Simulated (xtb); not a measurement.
**CH6AuNS (SMILES C[S][Au-][NH3+]) at GFN1-xTB**

Aim: the energy change on altering one bond length of CH6AuNS at GFN1-xTB, from 2 runs. 

Program for the calculation: xtb 6.7.1.

18 further runs of the same task are left out: 18 set aside as unsound or not needed.

**1. The molecule**

CH6AuNS: 10 atoms, total charge 0, spin state singlet. SMILES: `C[S][Au-][NH3+]`. The shape is that of a PBE0-D4/def2-TZVP optimisation. This is one conformer, not always the lowest.

Bond lengths: C1–S2 1.817 Å, S2–Au3 2.248 Å, Au3–N4 2.134 Å, C1–H5 1.090 Å, C1–H6 1.090 Å, C1–H7 1.092 Å, N4–H8 1.014 Å, N4–H9 1.014 Å, N4–H10 1.014 Å. Some angles: C1–S2–Au3 104.4°, S2–Au3–N4 177.5°, S2–C1–H5 111.9°, S2–C1–H6 111.9°, S2–C1–H7 106.5°, Au3–N4–H8 111.2°, Au3–N4–H9 111.2°, Au3–N4–H10 110.1°, H5–C1–H6 109.5°, H5–C1–H7 108.4°.

**2. Energy and forces at GFN1-xTB**

The input, .CHRG:

```
0
```

The input, .UHF:

```
0
```

The input, in.coord:

```
$coord angs
     0.0353000     1.9551000    -1.5880000  C
     1.4313000     1.2712000    -0.6481000  S
     0.5447000    -0.4432000     0.5041000  Au
    -0.2139000    -2.0867000     1.6338000  N
    -0.3822000     1.2276000    -2.2838000  H
    -0.7527000     2.3268000    -0.9334000  H
     0.4306000     2.7948000    -2.1630000  H
    -0.9399000    -1.7875000     2.2753000  H
    -0.6015000    -2.8012000     1.0276000  H
     0.5311000    -2.5082000     2.1782000  H
$end
```

Command:

```
$ xtb in.coord --grad --json --gfn1 > run.log
```

Log:

```text
* xtb version 6.7.1
[...]
[WARNING] Please study the warnings concerning your input carefully
-1- prog_main_parseArguments: The use of '--gfn1' is discouraged, please use '--gfn 1' next time
########################################################################
[...]
          :  # basis functions                  40          :
[...]
          :  # electrons                        32          :
[...]
          :  Hamiltonian                  GFN1-xTB          :
[...]
          :  net charge                          0          :
          :  unpaired electrons                  0          :
[...]
   *** convergence criteria satisfied after 11 iterations ***
[...]
         ::                     SUMMARY                     ::
         :::::::::::::::::::::::::::::::::::::::::::::::::::::
         :: total energy             -16.227663836738 Eh    ::
         :: gradient norm              0.024762983651 Eh/a0 ::
         :: HOMO-LUMO gap              4.152237885783 eV    ::
         ::.................................................::
         :: SCC energy               -16.340885793373 Eh    ::
         :: -> electrostatic           0.047217341872 Eh    ::
         :: repulsion energy           0.116440147395 Eh    ::
         :: dispersion energy         -0.003218190759 Eh    ::
         :: halogen bond corr.         0.000000000000 Eh    ::
         :: add. restraining           0.000000000000 Eh    ::
         :: total charge              -0.000000000000 e     ::
         :::::::::::::::::::::::::::::::::::::::::::::::::::::
[...]
        16        2.0000           -0.3528036              -9.6003 (HOMO)
        17                         -0.2002116              -5.4480 (LUMO)
[...]
     #   Z sym  total        # sym  WBO       # sym  WBO       # sym  WBO
 ---------------------------------------------------------------------------
     1   6 C    3.993 --     6 H    0.999     5 H    0.999     7 H    0.989
                             2 S    0.977
     2  16 S    2.175 --     3 Au   1.119     1 C    0.977
     3  79 Au   1.450 --     2 S    1.119     4 N    0.290
     4   7 N    3.213 --    10 H    0.959     9 H    0.958     8 H    0.958
                             3 Au   0.290
     5   1 H    1.016 --     1 C    0.999
     6   1 H    1.016 --     1 C    0.999
     7   1 H    1.020 --     1 C    0.989
     8   1 H    0.964 --     4 N    0.958
     9   1 H    0.964 --     4 N    0.958
    10   1 H    0.963 --     4 N    0.959
 ---------------------------------------------------------------------------
[...]
          | TOTAL ENERGY              -16.227663836738 Eh   |
          | GRADIENT NORM               0.024762983651 Eh/α |
          | HOMO-LUMO GAP               4.152237885783 eV   |
           -------------------------------------------------
[...]
```

Standard error:

```text
normal termination of xtb
```

It took 0.03 s on 1 thread of Intel Xeon 6975P-C (Granite Rapids), shared host.

**3. The distorted shape**

The input, geom.xyz:

```xyz
10

C     -0.07645800     2.01833000    -1.66966600
S      1.31954200     1.33443000    -0.72976600
Au     0.43294200    -0.37997000     0.42243400
N     -0.32565800    -2.02347000     1.55213400
H     -0.49395800     1.29083000    -2.36546600
H     -0.86445800     2.39003000    -1.01506600
H      0.31884200     2.85803000    -2.24466600
H     -1.05165800    -1.72427000     2.19363400
H     -0.71325800    -2.73797000     0.94593400
H      0.53110000    -2.50820000     2.17820000
```

Command:

```
$ xtb geom.xyz --gfn 1 --grad > geom.out 2> xtb.err
```

Log:

```text
* xtb version 6.7.1
[...]
          :  # basis functions                  40          :
[...]
          :  # electrons                        32          :
[...]
          :  Hamiltonian                  GFN1-xTB          :
[...]
          :  net charge                          0          :
          :  unpaired electrons                  0          :
[...]
   *** convergence criteria satisfied after 11 iterations ***
[...]
         ::                     SUMMARY                     ::
         :::::::::::::::::::::::::::::::::::::::::::::::::::::
         :: total energy             -16.212560566603 Eh    ::
         :: gradient norm              0.114780121483 Eh/a0 ::
         :: HOMO-LUMO gap              4.149713000415 eV    ::
         ::.................................................::
         :: SCC energy               -16.312517143118 Eh    ::
         :: -> electrostatic           0.047399526969 Eh    ::
         :: repulsion energy           0.103171092689 Eh    ::
         :: dispersion energy         -0.003214516174 Eh    ::
         :: halogen bond corr.         0.000000000000 Eh    ::
         :: add. restraining           0.000000000000 Eh    ::
         :: total charge              -0.000000000000 e     ::
         :::::::::::::::::::::::::::::::::::::::::::::::::::::
[...]
        16        2.0000           -0.3521879              -9.5835 (HOMO)
        17                         -0.1996887              -5.4338 (LUMO)
[...]
     #   Z sym  total        # sym  WBO       # sym  WBO       # sym  WBO
 ---------------------------------------------------------------------------
     1   6 C    3.993 --     6 H    0.999     5 H    0.999     7 H    0.989
                             2 S    0.977
     2  16 S    2.173 --     3 Au   1.118     1 C    0.977
     3  79 Au   1.457 --     2 S    1.118     4 N    0.292
     4   7 N    3.209 --     9 H    0.957     8 H    0.957    10 H    0.956
                             3 Au   0.292
     5   1 H    1.017 --     1 C    0.999
     6   1 H    1.017 --     1 C    0.999
     7   1 H    1.020 --     1 C    0.989
     8   1 H    0.965 --     4 N    0.957
     9   1 H    0.965 --     4 N    0.957
    10   1 H    0.968 --     4 N    0.956
 ---------------------------------------------------------------------------
[...]
          | TOTAL ENERGY              -16.212560566603 Eh   |
          | GRADIENT NORM               0.114780121483 Eh/α |
          | HOMO-LUMO GAP               4.149713000415 eV   |
           -------------------------------------------------
[...]
```

Standard error:

```text
normal termination of xtb
```

Wall time 0.029 s (1 thread of Intel Xeon 6975P-C (Granite Rapids), shared host).

**4. Results**

At GFN1-xTB:

| quantity | value |
| --- | --- |
| first shape: total energy | -16.22766 Eh |
| first shape: dipole moment | 7.91 D |
| first shape: HOMO energy | -9.60 eV |
| first shape: LUMO energy | -5.45 eV |
| first shape: HOMO–LUMO gap | 4.15 eV |
| first shape: dispersion energy | -8.45 kJ/mol |
| first shape: largest force on an atom | 0.937 eV/Å |
| distorted shape: total energy | -16.21256 Eh |
| distorted shape: dipole moment | 7.95 D |
| distorted shape: HOMO energy | -9.58 eV |
| distorted shape: LUMO energy | -5.43 eV |
| distorted shape: HOMO–LUMO gap | 4.15 eV |
| distorted shape: dispersion energy | -8.44 kJ/mol |
| distorted shape: largest force on an atom | 4.287 eV/Å |
| energy change with the N4–H10 bond stretched from 1.014 to 1.167 Å | 0.411 eV |

In words: With the N4–H10 bond stretched from 1.014 to 1.167 Å the energy rises by 0.41 eV (39.7 kJ/mol). The first shape isn't relaxed at this level, so the change isn't measured from a minimum. The largest force (first shape) is 0.94 eV/Å: the shape isn't a stationary point for this species at this level. Mulliken charges (distorted shape) run from -0.44 on N4 to +0.21 on H8.
